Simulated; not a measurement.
# SnPN3: a trial structure relaxed

Where does this trial cell of SnPN3 go when cell and atoms are let free?

Method: DFT PBE, scalar-relativistic, plane waves, PAW.

2 further runs of the same task are left out: 1 that didn't finish, 1 set aside as unsound or not needed.

## 1. The structure to begin with

Symmetry: Pm-3m, No. 221, cubic system. Conventional cell: a = 4.175 Å, b = 4.175 Å, c = 4.175 Å, α = 90.00°, β = 90.00°, γ = 90.00°. Around Sn (site symmetry m-3m) lie 12 N at 2.95 Å. P (site symmetry m-3m) has 6 N at 2.09 Å as nearest neighbours. Around N (site symmetry 4/mmm) lie 2 P at 2.09 Å and 4 Sn at 2.95 Å and 8 N at 2.95 Å.

As a file:

```cif
data_structure
_symmetry_space_group_name_H-M 'Pm-3m'
_symmetry_Int_Tables_number 221
_cell_length_a 4.1750
_cell_length_b 4.1750
_cell_length_c 4.1750
_cell_angle_alpha 90.000
_cell_angle_beta 90.000
_cell_angle_gamma 90.000
_cell_volume 72.77
loop_
_atom_site_label
_atom_site_type_symbol
_atom_site_symmetry_multiplicity
_atom_site_Wyckoff_symbol
_atom_site_fract_x
_atom_site_fract_y
_atom_site_fract_z
_atom_site_occupancy
Sn1 Sn 1 a 0.00000 0.00000 0.00000 1
P1 P 1 b 0.50000 0.50000 0.50000 1
N1 N 3 c 0.00000 0.50000 0.50000 1
```

The cell is invented: species swapped into a database cell of MgNi3C (Pm-3m, No. 221), with Sn on the Mg sites, N on the Ni sites and P on the C sites. Its size is a rough estimate.

## 2. A first look at the guess

The input, input.yaml:

```yaml
crystal:
  lattice:
    - [4.17495736, 0.0, 0.0]
    - [0.0, 4.17495736, 0.0]
    - [0.0, 0.0, 4.17495736]
  atoms:
    - { symbol: Sn, position: [0.0, 0.0, 0.0] }
    - { symbol: P, position: [0.5, 0.5, 0.5] }
    - { symbol: "N", position: [0.0, 0.5, 0.5] }
    - { symbol: "N", position: [0.5, 0.0, 0.5] }
    - { symbol: "N", position: [0.5, 0.5, 0.0] }
basis:
  ecutwfc: 420
kpoints:
  mp_grid: { grid: [4, 4, 4] }
hamiltonian:
  xc: pbe
scf:
  occupations: { method: gaussian, width: 0.1 }
  lower_state_search: "off"
output:
  forces: true
  stress: true
  eigenvalues: true
```

The run is started by

```
> dft run input.yaml --threads 1 --pin off --max-ram 2048MiB --backend cpu --events-out ev --progress --plain --runs-dir out
```

Standard output, shortened:

```text
[...]
SCF converged after 6 iterations
Free energy (F): -7924.144958 eV
[...]
E sigma→0 (E₀):  -7924.122450 eV
Entropy (-TS):   -0.045016 eV (-9.003 meV/atom)
Fermi energy:    7.280189 eV
[...]
--- Forces (eV/Å), atoms counted from 1 ---
  atom   1  Sn     0.00000000     0.00000000     0.00000000
  atom   2  P      0.00000000    -0.00000000     0.00000000
  atom   3  N      0.00000000    -0.00000000     0.00000000
  atom   4  N     -0.00000000    -0.00000000     0.00000000
  atom   5  N     -0.00000000     0.00000000     0.00000000
[...]
--- Stress (GPa, compression-positive) ---
      -26.877123       0.000000       0.000000
        0.000000     -26.877123       0.000000
        0.000000       0.000000     -26.877123
  P = ⅓ Tr σ = -26.8771 GPa (-268.771 kbar)
--- Band table (eV; the first three rows and the last of 10) ---
  k-point 0: bands = ["-13.5824", "-13.5824", "-13.5618", "-13.5618", "-13.5618", "-8.7741", "-4.8570", "-4.8570", "1.1608", "1.1608", "1.1608", "1.5365", "3.9354", "6.4333", "6.4333", "6.4333", "6.8644", "6.8644", "6.8644", "13.2866", "13.2866", "13.2866"]
[...]
```

It took 1.1 s on 1 thread of Arm Neoverse V2, shared host; peak memory 0.3 GiB.

The probe gives pressure -26.9 GPa, largest force 0.00 eV/Å, gap on this mesh none (metal). A cheap, loose relaxation comes first.

## 3. A loose first relaxation

Changes to input.yaml since step 2:

```diff
@@ -24 +24,6 @@
   eigenvalues: true
+relax:
+  adjacent_minimum: "off"
+  f_tol: 0.04
+  max_steps: 70
+  cell: { stress_tol: 0.4 }
```

The run is started by

```
> dft run input.yaml --threads 1 --pin off --max-ram 2048MiB --backend cpu --events-out ev --progress --plain --runs-dir out
```

Standard output:

```text
Warning: RAYON_NUM_THREADS=1 ignored (pool sized by the plan → 1); use --threads N
Engine: dft, aarch64-unknown-linux-gnu
Pseudopotentials: kind: paw
Pseudopotential: Sn, paw, valence charge 14, recommended cutoff 420 eV (normal), Sn.paw
Pseudopotential: P, paw, valence charge 5, recommended cutoff 420 eV (normal), P.paw
Pseudopotential: N, paw, valence charge 5, recommended cutoff 420 eV (normal), N.paw
Functional definition: PBE
  parameter kappa = 0.804
  parameter beta = 0.06672455060314922
  exchange = pbe_x(kappa = kappa, mu = beta*pi^2/3)
  correlation = pbe_c(beta = beta)
Crystal: 5 atoms, lattice volume = 72.771 Å³
Basis set: ecut = 420 eV, 1365 PW (Γ), exchange–correlation on 60×60×60 points (8 copies of the dense FFT grid, shifted against one another)
Bands: 22, of which v1, the nominal top of the filled ones, is band 17 counted from 1 (16 counted from 0)
Symmetry: 48 space group operations
Space group: Pm-3m (ITA 221), of the structure as read, at distance tolerance 4.2e-5 Å
k-points: 10 of 64
Non-local potential: Sn, projectors of the file, l = 0: 2, l = 1: 2, l = 2: 2, l = 3: 2
Non-local potential: P, projectors of the file, l = 0: 2, l = 1: 2, l = 2: 2
Non-local potential: N, projectors of the file, l = 0: 2, l = 1: 2, l = 2: 1
PAW form: soft (Blöchl's): semilocal exchange-correlation on the pseudo side does not see the compensation charge
PAW one-centre angular grid: Sn, 590 points (default); XC on 64 Gauss nodes
PAW one-centre angular grid: P, 110 points (default); XC on 64 Gauss nodes
PAW one-centre angular grid: N, 110 points (default); XC on 64 Gauss nodes
Initial density: superposition of atomic densities (neutral atoms: chi_scale 0, normalization atom), corrected by the library's trained network
Initial wavefunctions: pseudopotential atomic-orbital guess
Functional: x = pbe(κ = 0.804, μ = 0.2195149727645171), c = pbe(β = 0.06672455060314922)
SCF iter   1: F=—  HF=-7924.153530 eV  |F-HF|=—  |Δ(HF+E_count)|=         —  Δρ=4.88e-3  dr2=2.46e-2  ethr=1.77e-3  ⟨swp⟩=6.5  Hψ=1115  notcnv=0
preconditioner: auto → Kerker (q_TF=auto, 2.403 Å⁻¹)  [metal: Δε(μ)=0.082 eV  Ē_g=13.169 eV  σ=0.100 eV  W_gap=0.41  n_scr=18 (ndim 8)  ℏωp=25.4 eV  f_vac=0.000  D(μ)=8.60/eV (n_scr^D=122)]
SCF iter   2: F=—  HF=-7924.146677 eV  |F-HF|=—  |Δ(HF+E_count)|=   6.85e-3  Δρ=2.33e-3  dr2=6.40e-3  ethr=7.24e-5  ⟨swp⟩=2.1  Hψ=367  notcnv=0
SCF iter   3: F=—  HF=-7924.145086 eV  |F-HF|=—  |Δ(HF+E_count)|=   1.59e-3  Δρ=5.34e-4  dr2=5.98e-4  ethr=1.88e-5  ⟨swp⟩=1.8  Hψ=245  notcnv=0
SCF iter   4: F=—  HF=-7924.144897 eV  |F-HF|=—  |Δ(HF+E_count)|=   1.89e-4  Δρ=1.54e-4  dr2=2.73e-5  ethr=1.76e-6  ⟨swp⟩=2.2  Hψ=284  notcnv=0
SCF iter   5: F=—  HF=-7924.144958 eV  |F-HF|=—  |Δ(HF+E_count)|=   6.14e-5  Δρ=3.47e-5  dr2=1.46e-6  ethr=8.04e-8  ⟨swp⟩=2.8  Hψ=398  notcnv=0
SCF iter   6: F=-7924.144958 eV  HF=-7924.144958 eV  |F-HF|=1.56e-8  |Δ(HF+E_count)|=   2.45e-7  Δρ=9.42e-6  dr2=5.31e-8  ethr=2.94e-10  ⟨swp⟩=7.2  Hψ=1203  notcnv=0
SCF 1 converged in 6 iterations: F = -7924.144958 eV  dr2 = 5.31e-8
relax step   1: F+E_penalty+E_count = -7924.14495787 eV  Δ(F+E_penalty+E_count) = +0.000e0 eV  max|allowed force component| = 7.836e-30 eV/Å  Δτ_max = 0.0000 Å  P = -26.877 GPa  Ω = 72.771 Å³  (6 SCF iters, dr2 threshold 1.00e-7 eV, accepted)
Crystal: 5 atoms, lattice volume = 62.860 Å³
Basis set: ecut = 420 eV, 1237 PW (Γ), exchange–correlation on 60×60×60 points (8 copies of the dense FFT grid, shifted against one another)
Initial density: handed on by an earlier stage of this run
Initial wavefunctions: those handed on with the density
iter 1 solved again at ethr=1.02e-3 eV; its pass at ethr=3.10e-3 eV (dr2=3.46e-1 eV) is discarded
SCF iter   1: F=—  HF=-7925.917280 eV  |F-HF|=—  |Δ(HF+E_count)|=         —  Δρ=2.19e-2  dr2=3.47e-1  ethr=1.02e-3  ⟨swp⟩=1.5  Hψ=1378  notcnv=0
preconditioner: auto → Kerker (q_TF=auto, 2.463 Å⁻¹)  [metal: Δε(μ)=0.080 eV  Ē_g=14.020 eV  σ=0.100 eV  W_gap=0.38  n_scr=18 (ndim 8)  ℏωp=27.3 eV  f_vac=0.000  D(μ)=7.68/eV (n_scr^D=92)]
SCF iter   2: F=—  HF=-7925.844649 eV  |F-HF|=—  |Δ(HF+E_count)|=   7.26e-2  Δρ=8.84e-3  dr2=5.54e-2  ethr=1.02e-3  ⟨swp⟩=2.3  Hψ=348  notcnv=0
SCF iter   3: F=—  HF=-7925.833710 eV  |F-HF|=—  |Δ(HF+E_count)|=   1.09e-2  Δρ=2.08e-3  dr2=1.50e-3  ethr=1.63e-4  ⟨swp⟩=2.0  Hψ=317  notcnv=0
SCF iter   4: F=—  HF=-7925.833765 eV  |F-HF|=—  |Δ(HF+E_count)|=   5.48e-5  Δρ=2.69e-4  dr2=7.06e-5  ethr=4.41e-6  ⟨swp⟩=2.5  Hψ=348  notcnv=0
SCF iter   5: F=—  HF=-7925.833844 eV  |F-HF|=—  |Δ(HF+E_count)|=   7.86e-5  Δρ=5.68e-5  dr2=2.90e-6  ethr=2.08e-7  ⟨swp⟩=2.4  Hψ=337  notcnv=0
SCF iter   6: F=-7925.833843 eV  HF=-7925.833843 eV  |F-HF|=2.45e-7  |Δ(HF+E_count)|=   4.58e-7  Δρ=1.44e-5  dr2=3.20e-7  ethr=1.47e-9  ⟨swp⟩=8.4  Hψ=1104  notcnv=0
SCF 2 converged in 6 iterations: F = -7925.833843 eV  dr2 = 3.20e-7
relax step   2: F+E_penalty+E_count = -7925.83384294 eV  Δ(F+E_penalty+E_count) = -1.689e0 eV  max|allowed force component| = 3.037e-30 eV/Å  Δτ_max = 0.0000 Å  P = -26.015 GPa  Ω = 62.860 Å³  energy of the carried Pulay correction = +2.499e-2 eV  (6 SCF iters, dr2 threshold 5.00e-7 eV, accepted)
Crystal: 5 atoms, lattice volume = 53.693 Å³
Basis set: ecut = 420 eV, 1021 PW (Γ), exchange–correlation on 60×60×60 points (8 copies of the dense FFT grid, shifted against one another)
iter 1 solved again at ethr=7.60e-4 eV; its pass at ethr=3.10e-3 eV (dr2=2.58e-1 eV) is discarded
SCF iter   1: F=—  HF=-7927.140952 eV  |F-HF|=—  |Δ(HF+E_count)|=         —  Δρ=2.27e-2  dr2=2.57e-1  ethr=7.60e-4  ⟨swp⟩=1.3  Hψ=1458  notcnv=0
preconditioner: auto → Kerker (q_TF=auto, 2.528 Å⁻¹)  [metal: Δε(μ)=0.056 eV  Ē_g=15.179 eV  σ=0.100 eV  W_gap=0.30  n_scr=18 (ndim 8)  ℏωp=29.5 eV  f_vac=0.000  D(μ)=7.84/eV (n_scr^D=122)]
SCF iter   2: F=—  HF=-7927.086857 eV  |F-HF|=—  |Δ(HF+E_count)|=   5.41e-2  Δρ=1.11e-2  dr2=6.24e-2  ethr=7.55e-4  ⟨swp⟩=2.7  Hψ=363  notcnv=0
SCF iter   3: F=—  HF=-7927.071305 eV  |F-HF|=—  |Δ(HF+E_count)|=   1.56e-2  Δρ=1.75e-3  dr2=1.22e-3  ethr=1.83e-4  ⟨swp⟩=2.0  Hψ=375  notcnv=0
SCF iter   4: F=—  HF=-7927.071350 eV  |F-HF|=—  |Δ(HF+E_count)|=   4.45e-5  Δρ=2.42e-4  dr2=4.36e-5  ethr=3.57e-6  ⟨swp⟩=2.4  Hψ=371  notcnv=0
SCF iter   5: F=—  HF=-7927.071345 eV  |F-HF|=—  |Δ(HF+E_count)|=   5.31e-6  Δρ=5.64e-5  dr2=2.11e-6  ethr=1.28e-7  ⟨swp⟩=2.6  Hψ=330  notcnv=0
SCF iter   6: F=-7927.071345 eV  HF=-7927.071345 eV  |F-HF|=9.89e-8  |Δ(HF+E_count)|=   2.21e-8  Δρ=1.82e-5  dr2=1.79e-7  ethr=1.47e-9  ⟨swp⟩=8.2  Hψ=1084  notcnv=0
SCF 3 converged in 6 iterations: F = -7927.071345 eV  dr2 = 1.79e-7
relax step   3: F+E_penalty+E_count = -7927.07134459 eV  Δ(F+E_penalty+E_count) = -1.238e0 eV  max|allowed force component| = 9.572e-30 eV/Å  Δτ_max = 0.0000 Å  P = -13.329 GPa  Ω = 53.693 Å³  energy of the carried Pulay correction = +5.160e-2 eV  (6 SCF iters, dr2 threshold 5.00e-7 eV, accepted)
[... 12 lines left out ...]
relax step   4: F+E_penalty+E_count = -7927.23861914 eV  Δ(F+E_penalty+E_count) = -1.673e-1 eV  max|allowed force component| = 4.970e-30 eV/Å  Δτ_max = 0.0000 Å  P = +9.718 GPa  Ω = 46.592 Å³  energy of the carried Pulay correction = +7.503e-2 eV  (7 SCF iters, dr2 threshold 5.00e-7 eV, accepted)
[... 11 lines left out ...]
relax step   5: F+E_penalty+E_count = -7927.30239129 eV  Δ(F+E_penalty+E_count) = -6.377e-2 eV  max|allowed force component| = 1.362e-29 eV/Å  Δτ_max = 0.0000 Å  P = +0.016 GPa  Ω = 49.127 Å³  energy of the carried Pulay correction = +6.636e-2 eV  (6 SCF iters, dr2 threshold 5.00e-7 eV, accepted)
[... 12 lines left out ...]
relax step   6: F+E_penalty+E_count = -7927.28640680 eV  Δ(F+E_penalty+E_count) = +1.598e-2 eV  max|allowed force component| = 2.041e-29 eV/Å  Δτ_max = 0.0000 Å  P = -0.527 GPa  Ω = 49.127 Å³  stress off target by 5.27e-1 GPa  SCF on the basis re-selected at this cell (its energy is not comparable with the rows above)  (6 SCF iters)
[... 13 lines left out ...]
relax step   7: F+E_penalty+E_count = -7927.28719898 eV  Δ(F+E_penalty+E_count) = -7.922e-4 eV  max|allowed force component| = 1.788e-30 eV/Å  Δτ_max = 0.0000 Å  P = -0.006 GPa  Ω = 48.979 Å³  energy of the carried Pulay correction = +5.462e-4 eV  (6 SCF iters, dr2 threshold 5.00e-7 eV, accepted)
iter 1 solved again at ethr=1.59e-7 eV; its pass at ethr=3.10e-3 eV (dr2=5.42e-5 eV) is discarded
SCF iter   1: F=—  HF=-7927.287141 eV  |F-HF|=—  |Δ(HF+E_count)|=         —  Δρ=3.30e-6  dr2=4.34e-9  ethr=1.59e-7  ⟨swp⟩=2.9  Hψ=1636  notcnv=0
eigensolver tolerance schedule: the retry pair's looser diagonalisation over-reported the residual by 12494.96 of it (diagonalisation noise at 1.80 of the residual, at the tolerance the schedule requests for it); recorded, not acted on — ethr = c·dr2/N_el stays at c = 1.0e-1
preconditioner: auto → Kerker (q_TF=auto, 2.567 Å⁻¹)  [metal: Δε(μ)=0.034 eV  Ē_g=15.952 eV  σ=0.100 eV  W_gap=0.19  n_scr=18 (ndim 8)  ℏωp=30.9 eV  f_vac=0.000  D(μ)=8.61/eV (n_scr^D=146)]
SCF iter   2: F=—  HF=-7927.287199 eV  |F-HF|=—  |Δ(HF+E_count)|=   5.79e-5  Δρ=2.23e-6  dr2=1.36e-9  ethr=1.28e-11  ⟨swp⟩=3.0  Hψ=559  notcnv=0
iter 3 did not close the SCF: its close was put off for the readings that it lacked (scf_convergence_deferred on its scf_iter line)
SCF iter   3: F=-7927.287199 eV  HF=-7927.287199 eV  |F-HF|=2.67e-10  |Δ(HF+E_count)|=  1.80e-10  Δρ=1.49e-6  dr2=5.93e-10  ethr=4.00e-12  ⟨swp⟩=1.0  Hψ=220  notcnv=0
iter 4 did not close the SCF: its close was put off for the readings that it lacked (scf_convergence_deferred on its scf_iter line)
SCF iter   4: F=-7927.287199 eV  HF=-7927.287199 eV  |F-HF|=3.27e-11  |Δ(HF+E_count)|=  4.09e-11  Δρ=3.43e-7  dr2=4.44e-11  ethr=1.74e-12  ⟨swp⟩=2.0  Hψ=384  notcnv=0
iter 5 did not close the SCF: its close was put off for the readings that it lacked (scf_convergence_deferred on its scf_iter line)
SCF iter   5: F=-7927.287199 eV  HF=-7927.287199 eV  |F-HF|=8.19e-12  |Δ(HF+E_count)|=  1.09e-11  Δρ=1.80e-7  dr2=1.10e-11  ethr=1.00e-12  ⟨swp⟩=1.0  Hψ=220  notcnv=0
iter 6 did not close the SCF: its close was put off for the readings that it lacked (scf_convergence_deferred on its scf_iter line)
SCF iter   6: F=-7927.287199 eV  HF=-7927.287199 eV  |F-HF|=3.64e-12  |Δ(HF+E_count)|=  1.82e-12  Δρ=1.25e-7  dr2=5.25e-12  ethr=1.00e-12  ⟨swp⟩=1.0  Hψ=220  notcnv=0
SCF iter   7: F=-7927.287199 eV  HF=-7927.287199 eV  |F-HF|=0.00e0  |Δ(HF+E_count)|=  1.82e-12  Δρ=8.48e-8  dr2=2.45e-12  ethr=1.00e-12  ⟨swp⟩=2.0  Hψ=642  notcnv=0
SCF 8 converged in 7 iterations: F = -7927.287199 eV  dr2 = 2.45e-12
relax step   8: F+E_penalty+E_count = -7927.28719898 eV  Δ(F+E_penalty+E_count) = -2.710e-10 eV  max|allowed force component| = 3.471e-30 eV/Å  Δτ_max = 0.0000 Å  P = -0.018 GPa  Ω = 48.979 Å³  stress off target by 1.79e-2 GPa  SCF on the basis re-selected at this cell (its energy is not comparable with the rows above)  (7 SCF iters)
basis re-selected at this cell: Δ(F+E_penalty+E_count) = -2.710e-10 eV, ΔP = -0.012 GPa vs the last step (what re-selecting the basis moved, of the pressure what is left beyond the Pulay correction that the steps carried, after the strain that the cell walked since its last selection, with what the two solves' SCF thresholds leave and, on support functions, any second-order correction that the steps lacked; it is no measure of the basis error at this ecutwfc). This SCF's stress stands 1.79e-2 GPa from its target on what of the cell is left free (relax.cell.stress_tol is 4.00e-1 GPa) and its largest allowed force component is 3.47e-30 eV/Å (relax.f_tol is 4.00e-2 eV/Å): within both
SCF converged after 7 iterations
Free energy (F): -7927.287199 eV
Harris-Foulkes:  -7927.287199 eV  (|F-HF|=0.00e0)
Internal energy: -7927.244136 eV  (E = F + TS)
E sigma→0 (E₀):  -7927.265667 eV
Entropy (-TS):   -0.043063 eV (-8.613 meV/atom)
Fermi energy:    13.296995 eV
--- Per-component energies (eV) ---
  E_band       = 74.012423
  E_kinetic    = 657.064195
  E_local      = -992.986127  (includes V_loc(G=0)·N_el)
  E_nonlocal   = 135.546633
  E_hartree    = 541.576145
  E_xc         = -626.766005
  E_vxc        = -389.644447  (∫ρ·V_xc dr)
  E_paw        = -5086.394092  (= ΣΔE_a)
  E_vpaw       = -419.120440  (= ΣTr[D̂ρ^β])
  E_aug_tail   = 0.000285  (compensation charges beyond the density's cutoff)
  E_ewald      = -2555.285169
  E_smearing   = -0.043063  (= −TS)
  E_closure    = -0.000000  (closes the sum)
  Σ components = -7927.287199   (vs F -7927.287199, Δ=0.00e0)
--- Forces (eV/Å), atoms counted from 1 ---
  atom   1  Sn    -0.00000000    -0.00000000     0.00000000
  atom   2  P     -0.00000000    -0.00000000     0.00000000
  atom   3  N      0.00000000     0.00000000     0.00000000
  atom   4  N      0.00000000     0.00000000     0.00000000
  atom   5  N     -0.00000000     0.00000000     0.00000000
  max |Σ_I F_I| component: 5.00e-30 eV/Å
--- Stress (GPa, compression-positive) ---
       -0.017858       0.000000       0.000000
        0.000000      -0.017858       0.000000
        0.000000       0.000000      -0.017858
  P = ⅓ Tr σ = -0.0179 GPa (-0.179 kbar)
--- Band table (eV; the first three rows and the last of 10) ---
  k-point 0: bands = ["-7.5576", "-7.5576", "-7.4575", "-7.4575", "-7.4575", "-6.2912", "0.4838", "0.4838", "4.5609", "4.5609", "4.5609", "8.0403", "12.0149", "12.0149", "12.0149", "12.3468", "12.3468", "12.3468", "14.5535", "22.0381", "22.0381", "22.0381"]
  k-point 1: bands = ["-7.5455", "-7.5222", "-7.4778", "-7.4778", "-7.4562", "-5.8205", "-1.0290", "0.4940", "4.9162", "4.9162", "5.1341", "9.0584", "11.0666", "11.0666", "11.1478", "11.9314", "12.4481", "12.4481", "16.6971", "19.3953", "21.1031", "21.1031"]
  k-point 2: bands = ["-7.5334", "-7.4979", "-7.4979", "-7.4880", "-7.4548", "-5.0507", "-2.5483", "0.5044", "5.3660", "5.3660", "6.3986", "7.2695", "10.0352", "10.0352", "11.5635", "12.7132", "12.7132", "14.7640", "15.4448", "19.2029", "20.3882", "20.3882"]
  k-point 9: bands = ["-7.5923", "-7.5923", "-7.5923", "-7.4158", "-7.4158", "-1.5072", "-1.5072", "-1.5072", "-1.0185", "6.5548", "6.5548", "6.5548", "8.9710", "11.0581", "11.0581", "14.3915", "14.3915", "14.3915", "19.1633", "19.1633", "19.1633", "21.9937"]
--- Relaxed structure (6 steps of the walk, 6 accepted, 2 SCFs on fresh bases) ---
  F+E_penalty+E_count = -7927.28719898 eV   max|allowed force component| = 3.471e-30 eV/Å   (the final SCF, on the basis selected at the relaxed cell)
  cell:  # Å, volume = 48.9792 Å³
    - [3.6587872982177174, 3.3944515269825025e-33, -2.8246972517679455e-33]
    - [8.265449344661884e-34, 3.6587872982177174, -2.5679065925163143e-34]
    - [-1.79753461476142e-33, -2.5679065925163143e-34, 3.658787298217717]
  atoms:
    - { symbol: Sn, position: [7.279974216259686e-36, -2.354579119457574e-36, 2.4026317540097203e-38] }
    - { symbol: P, position: [0.5, 0.5, 0.5000000000000001] }
    - { symbol: N, position: [1.2733948299080865e-36, 0.5, 0.5000000000000001] }
    - { symbol: N, position: [0.5, 1.1292369246364516e-36, 0.5000000000000001] }
    - { symbol: N, position: [0.5, 0.5, 2.4026317565065185e-38] }
```

Run time: 9 s. Hardware: 1 thread of Arm Neoverse V2, shared host; peak memory 0.32 GiB.

Relaxation path:

```
step  E - E(step 1) (eV/cell)  largest force component (eV/Å)  pressure (GPa)  volume (Å³)
   1                   0.0000                          0.0000          -26.88        72.77
   2                  -1.6889                          0.0000          -26.02        62.86
   3                  -2.9264                          0.0000          -13.33        53.69
   4                  -3.0937                          0.0000            9.72        46.59
   5                  -3.1574                          0.0000            0.02        49.13
   6                  -3.1414                          0.0000           -0.53        49.13
   7                  -3.1422                          0.0000           -0.01        48.98
   8                  -3.1422                          0.0000           -0.02        48.98
```

Step 1 is the start. Steps 6, 8 each repeat the geometry before them on a plane-wave basis chosen anew, so the energy can jump there without any move.

|  | before | after | change |
| --- | --- | --- | --- |
| a (Å) | 4.175 | 3.659 | -12.4 % |
| b (Å) | 4.175 | 3.659 | -12.4 % |
| c (Å) | 4.175 | 3.659 | -12.4 % |
| volume (Å³/atom) | 14.55 | 9.80 | -32.7 % |
| shortest distance (Å) | 2.087 | 1.829 | -12.4 % |
| space group (0.01 Å) | Pm-3m | Pm-3m | same |

Forces and stress were held to the start's 48 operations: a distortion of lower symmetry was not tested.

(Continued in part 2 of 2.)
